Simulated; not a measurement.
# Er5Br: what a guessed cell relaxes into, part 2 of 3

Where does this trial cell of Er5Br go when cell and atoms are let free?

DFT PBE, scalar-relativistic, plane waves, PAW; 4f electrons in the core of a trivalent norm-conserving potential. The steps go on from the part before.

## (3) Coarse relaxation

input.yaml

```yaml
crystal:
  lattice:
    - [0.0, 4.28765336, 4.28765336]
    - [4.28765336, 0.0, 4.28765336]
    - [4.28765336, 4.28765336, 0.0]
  atoms:
    - { symbol: Er, position: [0.375, 0.375, 0.875] }
    - { symbol: Er, position: [0.375, 0.875, 0.375] }
    - { symbol: Er, position: [0.875, 0.375, 0.375] }
    - { symbol: Er, position: [0.375, 0.375, 0.375] }
    - { symbol: Er, position: [0.75, 0.75, 0.75] }
    - { symbol: Br, position: [0.0, 0.0, 0.0] }
basis:
  ecutwfc: 770
kpoints:
  mp_grid: { grid: [4, 4, 4] }
hamiltonian:
  xc: pbe
  pseudopotentials:
    kind: paw
    paw: { Er: "pseudopotentials/pbe/nc/lanthanide_3plus/Er.nc.paw" }
scf:
  occupations: { method: gaussian, width: 0.1 }
  lower_state_search: "off"
output:
  forces: true
  stress: true
  eigenvalues: true
relax:
  adjacent_minimum: "off"
  f_tol: 0.04
  max_steps: 70
  cell: { stress_tol: 0.4 }
```

Started as:

```bash
dft run input.yaml --threads 1 --pin off --max-ram 2560MiB --backend cpu --events-out ev --progress --plain --runs-dir out
```

Standard output:

```text
Warning: RAYON_NUM_THREADS=1 ignored (pool sized by the plan → 1); use --threads N
Er: read from a norm-conserving record beside PAW files; such a site has no one-centre terms, and under a hybrid no exact exchange with its core (scaled_semilocal), whatever hamiltonian.pseudopotentials.frozen_core_exchange says
Engine: dft, x86_64-unknown-linux-gnu
Pseudopotentials: kind: paw
Pseudopotential: Er, nc, valence charge 11, recommended cutoff 761.918815 eV (normal), <dir>
Pseudopotential: Br, paw, valence charge 7, recommended cutoff 420 eV (normal), Br.paw
Functional definition: PBE
  parameter kappa = 0.804
  parameter beta = 0.06672455060314922
  exchange = pbe_x(kappa = kappa, mu = beta*pi^2/3)
  correlation = pbe_c(beta = beta)
Crystal: 6 atoms, lattice volume = 157.648 Å³
Basis set: ecut = 770 eV, 7727 PW (Γ), exchange–correlation on 120×120×120 points (8 copies of the dense FFT grid, shifted against one another)
Bands: 38, of which v1, the nominal top of the filled ones, is band 31 counted from 1 (30 counted from 0)
Symmetry: 24 space group operations
Space group: F-43m (ITA 216), of the structure as read, at distance tolerance 5.4e-5 Å
k-points: 8 of 64 (time reversal used)
Non-local potential: Er, projectors of the file, l = 0: 2, l = 1: 2, l = 2: 2, l = 3: 1
Non-local potential: Br, projectors of the file, l = 0: 2, l = 1: 2, l = 2: 2
PAW form: soft (Blöchl's): semilocal exchange-correlation on the pseudo side does not see the compensation charge
PAW one-centre angular grid: Br, 110 points (default); XC on 64 Gauss nodes
Initial density: superposition of atomic densities (chi_scale 0.1, normalization cell, long waves kept (reshape's long-wave potential 0.00 eV rms))
Initial wavefunctions: pseudopotential atomic-orbital guess
Functional: x = pbe(κ = 0.804, μ = 0.2195149727645171), c = pbe(β = 0.06672455060314922)
SCF iter   1: F=—  HF=-8934.336769 eV  |F-HF|=—  |Δ(HF+E_count)|=         —  Δρ=1.02e-1  dr2=6.80e1  ethr=3.10e-3  ⟨swp⟩=9.5  Hψ=1618  notcnv=0
preconditioner: auto → Kerker (q_TF=auto, 2.335 Å⁻¹)  [metal: Δε(μ)=0.081 eV  Ē_g=3.463 eV  σ=0.100 eV  W_gap=0.43  n_scr=26 (ndim 8)  ℏωp=13.9 eV  f_vac=0.000  D(μ)=10.75/eV (n_scr^D=112)]
SCF iter   2: F=—  HF=-8924.331404 eV  |F-HF|=—  |Δ(HF+E_count)|=    1.00e1  Δρ=3.14e-2  dr2=7.27e0  ethr=3.10e-3  ⟨swp⟩=4.6  Hψ=750  notcnv=0  defer=9
SCF iter   3: F=—  HF=-8922.866994 eV  |F-HF|=—  |Δ(HF+E_count)|=    1.46e0  Δρ=1.53e-2  dr2=1.36e0  ethr=3.10e-3  ⟨swp⟩=3.9  Hψ=551  notcnv=0  defer=4
SCF iter   4: F=—  HF=-8922.473178 eV  |F-HF|=—  |Δ(HF+E_count)|=   3.94e-1  Δρ=4.91e-3  dr2=6.64e-2  ethr=2.19e-3  ⟨swp⟩=4.0  Hψ=539  notcnv=0  defer=7
SCF iter   5: F=—  HF=-8922.468210 eV  |F-HF|=—  |Δ(HF+E_count)|=   4.97e-3  Δρ=1.75e-3  dr2=1.21e-2  ethr=1.07e-4  ⟨swp⟩=2.9  Hψ=504  notcnv=0  defer=6
SCF iter   6: F=—  HF=-8922.466500 eV  |F-HF|=—  |Δ(HF+E_count)|=   1.71e-3  Δρ=6.29e-4  dr2=1.61e-3  ethr=1.94e-5  ⟨swp⟩=1.9  Hψ=331  notcnv=0  defer=6
SCF iter   7: F=—  HF=-8922.466301 eV  |F-HF|=—  |Δ(HF+E_count)|=   1.99e-4  Δρ=8.86e-5  dr2=2.32e-5  ethr=2.59e-6  ⟨swp⟩=2.0  Hψ=380  notcnv=0  defer=6
SCF iter   8: F=—  HF=-8922.466219 eV  |F-HF|=—  |Δ(HF+E_count)|=   8.19e-5  Δρ=2.21e-5  dr2=2.08e-6  ethr=3.74e-8  ⟨swp⟩=2.2  Hψ=459  notcnv=0  defer=6
SCF iter   9: F=—  HF=-8922.466219 eV  |F-HF|=—  |Δ(HF+E_count)|=   3.42e-7  Δρ=5.44e-6  dr2=1.49e-7  ethr=3.36e-9  ⟨swp⟩=2.0  Hψ=398  notcnv=0  defer=6
SCF iter  10: F=-8922.466219 eV  HF=-8922.466219 eV  |F-HF|=4.67e-9  |Δ(HF+E_count)|=   2.62e-8  Δρ=1.44e-6  dr2=6.79e-9  ethr=1.61e-10  ⟨swp⟩=14.0  Hψ=1625  notcnv=0
SCF 1 converged in 10 iterations: F = -8922.466219 eV  dr2 = 6.79e-9
relax step   1: F+E_penalty+E_count = -8922.46621907 eV  Δ(F+E_penalty+E_count) = +0.000e0 eV  max|allowed force component| = 3.515e-1 eV/Å  Δτ_max = 0.0000 Å  P = +9.567 GPa  Ω = 157.648 Å³  (10 SCF iters, dr2 threshold 1.00e-7 eV, accepted)
Crystal: 6 atoms, lattice volume = 181.846 Å³
Basis set: ecut = 770 eV, 8801 PW (Γ), exchange–correlation on 120×120×120 points (8 copies of the dense FFT grid, shifted against one another)
Initial density: handed on by an earlier stage of this run
Initial wavefunctions: those handed on with the density
iter 1 solved again at ethr=2.87e-3 eV; its pass at ethr=3.10e-3 eV (dr2=1.78e0 eV) is discarded
SCF iter   1: F=—  HF=-8923.878970 eV  |F-HF|=—  |Δ(HF+E_count)|=         —  Δρ=1.53e-2  dr2=1.78e0  ethr=2.87e-3  ⟨swp⟩=1.1  Hψ=1850  notcnv=0
preconditioner: auto → Kerker (q_TF=auto, 2.280 Å⁻¹)  [metal: Δε(μ)=0.034 eV  Ē_g=3.364 eV  σ=0.100 eV  W_gap=0.19  n_scr=26 (ndim 8)  ℏωp=12.3 eV  f_vac=0.000  D(μ)=15.42/eV (n_scr^D=168)]
SCF iter   2: F=—  HF=-8923.567574 eV  |F-HF|=—  |Δ(HF+E_count)|=   3.11e-1  Δρ=8.75e-3  dr2=6.45e-1  ethr=2.87e-3  ⟨swp⟩=2.1  Hψ=315  notcnv=0
SCF iter   3: F=—  HF=-8923.392690 eV  |F-HF|=—  |Δ(HF+E_count)|=   1.75e-1  Δρ=2.86e-3  dr2=3.46e-2  ethr=1.04e-3  ⟨swp⟩=3.4  Hψ=504  notcnv=0  defer=7
SCF iter   4: F=—  HF=-8923.385857 eV  |F-HF|=—  |Δ(HF+E_count)|=   6.83e-3  Δρ=8.46e-4  dr2=3.90e-3  ethr=5.57e-5  ⟨swp⟩=2.0  Hψ=386  notcnv=0  defer=7
SCF iter   5: F=—  HF=-8923.385225 eV  |F-HF|=—  |Δ(HF+E_count)|=   6.32e-4  Δρ=2.17e-4  dr2=1.00e-4  ethr=6.29e-6  ⟨swp⟩=2.0  Hψ=378  notcnv=0  defer=7
SCF iter   6: F=—  HF=-8923.385183 eV  |F-HF|=—  |Δ(HF+E_count)|=   4.22e-5  Δρ=4.72e-5  dr2=5.98e-6  ethr=1.62e-7  ⟨swp⟩=2.0  Hψ=439  notcnv=0  defer=7
SCF iter   7: F=-8923.385184 eV  HF=-8923.385184 eV  |F-HF|=3.05e-8  |Δ(HF+E_count)|=   9.01e-7  Δρ=1.21e-5  dr2=2.77e-7  ethr=9.68e-10  ⟨swp⟩=13.8  Hψ=1684  notcnv=0
SCF 2 converged in 7 iterations: F = -8923.385184 eV  dr2 = 2.77e-7
relax step   2: F+E_penalty+E_count = -8923.38518372 eV  Δ(F+E_penalty+E_count) = -9.190e-1 eV  max|allowed force component| = 1.757e-1 eV/Å  Δτ_max = 0.0574 Å  P = +2.796 GPa  Ω = 181.846 Å³  energy of the carried Pulay correction = -1.019e-3 eV  (7 SCF iters, dr2 threshold 6.00e-7 eV, accepted)
Crystal: 6 atoms, lattice volume = 194.202 Å³
Basis set: ecut = 770 eV, 9409 PW (Γ), exchange–correlation on 120×120×120 points (8 copies of the dense FFT grid, shifted against one another)
iter 1 solved again at ethr=1.16e-3 eV; its pass at ethr=3.10e-3 eV (dr2=7.19e-1 eV) is discarded
SCF iter   1: F=—  HF=-8923.660001 eV  |F-HF|=—  |Δ(HF+E_count)|=         —  Δρ=9.06e-3  dr2=7.19e-1  ethr=1.16e-3  ⟨swp⟩=1.2  Hψ=1512  notcnv=0
preconditioner: auto → Kerker (q_TF=auto, 2.256 Å⁻¹)  [metal: Δε(μ)=0.013 eV  Ē_g=3.084 eV  σ=0.100 eV  W_gap=0.07  n_scr=26 (ndim 8)  ℏωp=11.9 eV  f_vac=0.000  D(μ)=15.52/eV (n_scr^D=168)]
SCF iter   2: F=—  HF=-8923.551544 eV  |F-HF|=—  |Δ(HF+E_count)|=   1.08e-1  Δρ=4.26e-3  dr2=1.92e-1  ethr=1.16e-3  ⟨swp⟩=1.4  Hψ=307  notcnv=0
SCF iter   3: F=—  HF=-8923.513569 eV  |F-HF|=—  |Δ(HF+E_count)|=   3.80e-2  Δρ=1.44e-3  dr2=1.13e-2  ethr=3.09e-4  ⟨swp⟩=2.8  Hψ=465  notcnv=0  defer=6
SCF iter   4: F=—  HF=-8923.511268 eV  |F-HF|=—  |Δ(HF+E_count)|=   2.30e-3  Δρ=6.26e-4  dr2=2.41e-3  ethr=1.82e-5  ⟨swp⟩=2.0  Hψ=390  notcnv=0  defer=6
SCF iter   5: F=—  HF=-8923.510898 eV  |F-HF|=—  |Δ(HF+E_count)|=   3.69e-4  Δρ=1.78e-4  dr2=9.38e-5  ethr=3.88e-6  ⟨swp⟩=2.0  Hψ=350  notcnv=0  defer=6
SCF iter   6: F=—  HF=-8923.510835 eV  |F-HF|=—  |Δ(HF+E_count)|=   6.31e-5  Δρ=4.40e-5  dr2=7.91e-6  ethr=1.51e-7  ⟨swp⟩=2.0  Hψ=385  notcnv=0  defer=6
SCF iter   7: F=-8923.510835 eV  HF=-8923.510835 eV  |F-HF|=2.18e-7  |Δ(HF+E_count)|=   4.14e-7  Δρ=1.04e-5  dr2=4.14e-7  ethr=9.68e-10  ⟨swp⟩=10.5  Hψ=1692  notcnv=0
SCF 3 converged in 7 iterations: F = -8923.510835 eV  dr2 = 4.14e-7
relax step   3: F+E_penalty+E_count = -8923.51083525 eV  Δ(F+E_penalty+E_count) = -1.257e-1 eV  max|allowed force component| = 1.868e-3 eV/Å  Δτ_max = 0.0204 Å  P = +0.252 GPa  Ω = 194.202 Å³  energy of the carried Pulay correction = -1.485e-3 eV  (7 SCF iters, dr2 threshold 6.00e-7 eV, accepted)
Initial wavefunctions: pseudopotential atomic-orbital guess (no wavefunctions were taken with the density)
iter 1 solved again at ethr=1.27e-6 eV; its pass at ethr=3.10e-3 eV (dr2=7.90e-4 eV) is discarded
SCF iter   1: F=—  HF=-8923.527193 eV  |F-HF|=—  |Δ(HF+E_count)|=         —  Δρ=3.88e-4  dr2=1.79e-5  ethr=1.27e-6  ⟨swp⟩=3.9  Hψ=2367  notcnv=0
preconditioner: auto → Kerker (q_TF=auto, 2.256 Å⁻¹)  [metal: Δε(μ)=0.011 eV  Ē_g=2.933 eV  σ=0.100 eV  W_gap=0.06  n_scr=26 (ndim 8)  ℏωp=11.9 eV  f_vac=0.000  D(μ)=17.06/eV (n_scr^D=180)]
SCF iter   2: F=—  HF=-8923.527252 eV  |F-HF|=—  |Δ(HF+E_count)|=   5.96e-5  Δρ=2.02e-4  dr2=4.75e-6  ethr=2.89e-8  ⟨swp⟩=2.9  Hψ=580  notcnv=0
SCF iter   3: F=—  HF=-8923.526872 eV  |F-HF|=—  |Δ(HF+E_count)|=   3.80e-4  Δρ=3.89e-6  dr2=1.27e-8  ethr=7.66e-9  ⟨swp⟩=2.0  Hψ=542  notcnv=0
SCF iter   4: F=-8923.526872 eV  HF=-8923.526872 eV  |F-HF|=1.91e-10  |Δ(HF+E_count)|=   6.42e-9  Δρ=8.88e-7  dr2=1.58e-9  ethr=6.19e-12  ⟨swp⟩=8.8  Hψ=1482  notcnv=0
SCF 4 converged in 4 iterations: F = -8923.526872 eV  dr2 = 1.58e-9
relax step   4: F+E_penalty+E_count = -8923.52687180 eV  Δ(F+E_penalty+E_count) = -1.604e-2 eV  max|allowed force component| = 1.631e-3 eV/Å  Δτ_max = 0.0000 Å  P = +0.435 GPa  Ω = 194.202 Å³  stress off target by 4.35e-1 GPa  SCF on the basis re-selected at this cell (its energy is not comparable with the rows above)  (4 SCF iters)
basis re-selected at this cell: Δ(F+E_penalty+E_count) = -1.604e-2 eV, ΔP = +0.183 GPa vs the last step (what re-selecting the basis moved, of the pressure what is left beyond the Pulay correction that the steps carried, after the strain that the cell walked since its last selection, with what the two solves' SCF thresholds leave and, on support functions, any second-order correction that the steps lacked; it is no measure of the basis error at this ecutwfc). This SCF's stress stands 4.35e-1 GPa from its target on what of the cell is left free (relax.cell.stress_tol is 4.00e-1 GPa) and its largest allowed force component is 1.63e-3 eV/Å (relax.f_tol is 4.00e-2 eV/Å): not within both, so this SCF does not close the relaxation
Crystal: 6 atoms, lattice volume = 196.492 Å³
Basis set: ecut = 770 eV, 9505 PW (Γ), exchange–correlation on 120×120×120 points (8 copies of the dense FFT grid, shifted against one another)
iter 1 solved again at ethr=2.00e-5 eV; its pass at ethr=3.10e-3 eV (dr2=1.24e-2 eV) is discarded
SCF iter   1: F=—  HF=-8923.533375 eV  |F-HF|=—  |Δ(HF+E_count)|=         —  Δρ=1.11e-3  dr2=1.17e-2  ethr=2.00e-5  ⟨swp⟩=2.0  Hψ=1645  notcnv=0
preconditioner: auto → Kerker (q_TF=auto, 2.251 Å⁻¹)  [metal: Δε(μ)=0.015 eV  Ē_g=2.933 eV  σ=0.100 eV  W_gap=0.08  n_scr=26 (ndim 8)  ℏωp=11.8 eV  f_vac=0.000  D(μ)=16.88/eV (n_scr^D=180)]
SCF iter   2: F=—  HF=-8923.531504 eV  |F-HF|=—  |Δ(HF+E_count)|=   1.87e-3  Δρ=5.43e-4  dr2=3.33e-3  ethr=1.89e-5  ⟨swp⟩=1.9  Hψ=315  notcnv=0
SCF iter   3: F=—  HF=-8923.530721 eV  |F-HF|=—  |Δ(HF+E_count)|=   7.84e-4  Δρ=2.14e-4  dr2=2.73e-4  ethr=5.37e-6  ⟨swp⟩=2.0  Hψ=369  notcnv=0
SCF iter   4: F=—  HF=-8923.530240 eV  |F-HF|=—  |Δ(HF+E_count)|=   4.81e-4  Δρ=4.99e-5  dr2=8.66e-6  ethr=4.41e-7  ⟨swp⟩=2.0  Hψ=396  notcnv=0
SCF iter   5: F=—  HF=-8923.530242 eV  |F-HF|=—  |Δ(HF+E_count)|=   1.59e-6  Δρ=1.40e-5  dr2=8.08e-7  ethr=1.40e-8  ⟨swp⟩=2.0  Hψ=421  notcnv=0
SCF iter   6: F=-8923.530242 eV  HF=-8923.530242 eV  |F-HF|=2.85e-9  |Δ(HF+E_count)|=   7.04e-8  Δρ=2.48e-6  dr2=1.37e-8  ethr=7.62e-10  ⟨swp⟩=8.6  Hψ=1470  notcnv=0
SCF 5 converged in 6 iterations: F = -8923.530242 eV  dr2 = 1.37e-8
relax step   5: F+E_penalty+E_count = -8923.53024168 eV  Δ(F+E_penalty+E_count) = -3.370e-3 eV  max|allowed force component| = 1.290e-3 eV/Å  Δτ_max = 0.0004 Å  P = +0.051 GPa  Ω = 196.492 Å³  energy of the carried Pulay correction = -8.543e-5 eV  (6 SCF iters, dr2 threshold 4.73e-7 eV, accepted)
iter 1 solved again at ethr=4.52e-7 eV; its pass at ethr=3.10e-3 eV (dr2=2.80e-4 eV) is discarded
SCF iter   1: F=—  HF=-8923.530732 eV  |F-HF|=—  |Δ(HF+E_count)|=         —  Δρ=7.29e-6  dr2=2.07e-8  ethr=4.52e-7  ⟨swp⟩=4.1  Hψ=2540  notcnv=0
eigensolver tolerance schedule: the retry pair's looser diagonalisation over-reported the residual by 13529.93 of it (diagonalisation noise at an unbounded share of the residual, at the tolerance the schedule requests for it); recorded, not acted on — ethr = c·dr2/N_el stays at c = 1.0e-1
preconditioner: auto → Kerker (q_TF=auto, 2.251 Å⁻¹)  [metal: Δε(μ)=0.013 eV  Ē_g=2.912 eV  σ=0.100 eV  W_gap=0.08  n_scr=26 (ndim 8)  ℏωp=11.8 eV  f_vac=0.000  D(μ)=16.96/eV (n_scr^D=180)]
SCF iter   2: F=—  HF=-8923.530329 eV  |F-HF|=—  |Δ(HF+E_count)|=   4.03e-4  Δρ=3.97e-6  dr2=8.39e-9  ethr=3.34e-11  ⟨swp⟩=4.6  Hψ=729  notcnv=0
SCF iter   3: F=-8923.530329 eV  HF=-8923.530329 eV  |F-HF|=8.89e-10  |Δ(HF+E_count)|=   1.14e-8  Δρ=1.08e-6  dr2=1.56e-9  ethr=6.19e-12  ⟨swp⟩=8.6  Hψ=1384  notcnv=0
SCF 6 converged in 3 iterations: F = -8923.530329 eV  dr2 = 1.56e-9
relax step   6: F+E_penalty+E_count = -8923.53032911 eV  Δ(F+E_penalty+E_count) = -8.743e-5 eV  max|allowed force component| = 1.296e-3 eV/Å  Δτ_max = 0.0000 Å  P = +0.051 GPa  Ω = 196.492 Å³  stress off target by 5.15e-2 GPa  SCF on the basis re-selected at this cell (its energy is not comparable with the rows above)  (3 SCF iters)
basis re-selected at this cell: Δ(F+E_penalty+E_count) = -8.743e-5 eV, ΔP = +0.001 GPa vs the last step (what re-selecting the basis moved, of the pressure what is left beyond the Pulay correction that the steps carried, after the strain that the cell walked since its last selection, with what the two solves' SCF thresholds leave and, on support functions, any second-order correction that the steps lacked; it is no measure of the basis error at this ecutwfc). This SCF's stress stands 5.15e-2 GPa from its target on what of the cell is left free (relax.cell.stress_tol is 4.00e-1 GPa) and its largest allowed force component is 1.30e-3 eV/Å (relax.f_tol is 4.00e-2 eV/Å): within both
SCF converged after 3 iterations
Free energy (F): -8923.530329 eV
Harris-Foulkes:  -8923.530329 eV  (|F-HF|=8.89e-10)
Internal energy: -8923.445543 eV  (E = F + TS)
E sigma→0 (E₀):  -8923.487936 eV
Entropy (-TS):   -0.084786 eV (-14.131 meV/atom)
Fermi energy:    8.741883 eV
--- Per-component energies (eV) ---
  E_band       = -796.449481
  E_kinetic    = 1644.130625
  E_local      = -3491.088383  (includes V_loc(G=0)·N_el)
  E_nonlocal   = 41.663452
  E_hartree    = 1077.640712
  E_xc         = -1826.727058
  E_vxc        = -1134.378275  (∫ρ·V_xc dr)
  E_paw        = -2247.078699  (= ΣΔE_a)
  E_vpaw       = -12.058068  (= ΣTr[D̂ρ^β])
  E_aug_tail   = 0.000000  (compensation charges beyond the density's cutoff)
  E_ewald      = -4121.986192
  E_smearing   = -0.084786  (= −TS)
  E_closure    = -0.000000  (closes the sum)
  Σ components = -8923.530329   (vs F -8923.530329, Δ=0.00e0)
--- Forces (eV/Å), atoms counted from 1 ---
  atom   1  Er    -0.00129578    -0.00129578     0.00129578
  atom   2  Er    -0.00129578     0.00129578    -0.00129578
  atom   3  Er     0.00129578    -0.00129578    -0.00129578
  atom   4  Er     0.00129578     0.00129578     0.00129578
  atom   5  Er    -0.00000000     0.00000000     0.00000000
  atom   6  Br     0.00000000     0.00000000     0.00000000
  max |Σ_I F_I| component: 9.14e-17 eV/Å
--- Stress (GPa, compression-positive) ---
        0.051492      -0.000000      -0.000000
       -0.000000       0.051492      -0.000000
       -0.000000      -0.000000       0.051492
  P = ⅓ Tr σ = 0.0515 GPa (0.515 kbar)
--- Band table (eV; the first three rows and the last of 8) ---
  k-point 0: bands = ["-42.9349", "-42.4042", "-42.3298", "-42.3298", "-42.3298", "-16.8212", "-16.6870", "-16.6870", "-16.6870", "-16.4367", "-16.4367", "-16.4367", "-16.3442", "-16.3442", "-16.0094", "-16.0094", "-16.0094", "-15.8227", "-15.8227", "-15.8227", "-6.9450", "3.9577", "4.5100", "4.5100", "4.5100", "6.5905", "7.2905", "7.2905", "7.2905", "8.6692", "8.6692", "8.6692", "8.9666", "8.9666", "9.8601", "9.8601", "10.5279", "10.5279"]
  k-point 1: bands = ["-42.9348", "-42.3970", "-42.3372", "-42.3298", "-42.3298", "-16.7478", "-16.6860", "-16.6860", "-16.6755", "-16.4147", "-16.4093", "-16.4093", "-16.3156", "-16.3156", "-16.0572", "-16.0572", "-16.0094", "-15.9473", "-15.8367", "-15.8367", "-6.9401", "3.8273", "4.5348", "4.5348", "5.0982", "6.6952", "7.4411", "7.4411", "7.5696", "8.3104", "8.6717", "8.6717", "9.1491", "9.1491", "9.8567", "9.8916", "9.8916", "10.4191"]
  k-point 2: bands = ["-42.9348", "-42.3873", "-42.3470", "-42.3298", "-42.3298", "-16.6932", "-16.6858", "-16.6858", "-16.6418", "-16.3887", "-16.3887", "-16.3089", "-16.2320", "-16.2320", "-16.1589", "-16.1558", "-16.1558", "-16.0093", "-15.8473", "-15.8473", "-6.9353", "3.8128", "4.5578", "4.5578", "5.8301", "6.4487", "7.6088", "7.6088", "7.8754", "8.5000", "8.7167", "8.7167", "9.2028", "9.3997", "9.3997", "9.4792", "9.8158", "9.8158"]
  k-point 7: bands = ["-42.9348", "-42.3760", "-42.3583", "-42.3298", "-42.3298", "-16.6832", "-16.6821", "-16.6732", "-16.5141", "-16.4315", "-16.3613", "-16.3312", "-16.2491", "-16.2348", "-16.1762", "-16.1646", "-16.0745", "-16.0695", "-15.9031", "-15.9010", "-6.9325", "4.2014", "4.3104", "4.4015", "6.3704", "6.7965", "6.9103", "7.9005", "8.4350", "8.4783", "8.7019", "8.7728", "8.8072", "9.2498", "9.3283", "9.8354", "9.9796", "10.1735"]
--- Relaxed structure (4 steps of the walk, 4 accepted, 2 SCFs on fresh bases) ---
  F+E_penalty+E_count = -8923.53032911 eV   max|allowed force component| = 1.296e-3 eV/Å   (the final SCF, on the basis selected at the relaxed cell)
  cell:  # Å, volume = 196.4924 Å³
    - [2.409951741183586e-33, 4.614294147279983, 4.614294147279983]
    - [4.614294147279983, 5.385171317266527e-33, 4.614294147279983]
    - [4.614294147279983, 4.614294147279983, 1.3176313616315937e-33]
  atoms:
    - { symbol: Er, position: [0.37751219163141553, 0.37751219163141553, 0.8674634251057531] }
    - { symbol: Er, position: [0.37751219163141553, 0.8674634251057531, 0.3775121916314155] }
    - { symbol: Er, position: [0.8674634251057531, 0.37751219163141553, 0.3775121916314155] }
    - { symbol: Er, position: [0.37751219163141553, 0.37751219163141553, 0.37751219163141553] }
    - { symbol: Er, position: [0.75, 0.75, 0.75] }
    - { symbol: Br, position: [-3.7561151563011973e-19, 1.0483406957979442e-19, 3.71397080672138e-19] }
```

Wall time 2.2 min (1 thread of Intel Xeon at 2.50GHz (Skylake/Cascade Lake), shared host); peak memory 0.56 GiB.

Step by step:

| step | E - E(step 1) (eV/cell) | largest force component (eV/Å) | pressure (GPa) | volume (Å³) |
| --- | --- | --- | --- | --- |
| 1 | 0.0000 | 0.3515 | 9.57 | 157.65 |
| 2 | -0.9190 | 0.1757 | 2.80 | 181.85 |
| 3 | -1.0446 | 0.0019 | 0.25 | 194.20 |
| 4 | -1.0607 | 0.0016 | 0.43 | 194.20 |
| 5 | -1.0640 | 0.0013 | 0.05 | 196.49 |
| 6 | -1.0641 | 0.0013 | 0.05 | 196.49 |

Step 1 is the start. Steps 4, 6 each repeat the geometry before them on a plane-wave basis chosen anew, so the energy can jump there without any move.

Lengths and angles in the start's conventional setting:

|  | before | after | change |
| --- | --- | --- | --- |
| a (Å) | 8.575 | 9.229 | +7.6 % |
| b (Å) | 8.575 | 9.229 | +7.6 % |
| c (Å) | 8.575 | 9.229 | +7.6 % |
| volume (Å³/atom) | 26.27 | 32.75 | +24.6 % |
| shortest distance (Å) | 3.032 | 3.197 | +5.5 % |
| space group (0.01 Å) | F-43m | F-43m | same |

The run keeps the 24 symmetry operations of the start, so it could not have lowered the symmetry.

[end of part 2 of 3]
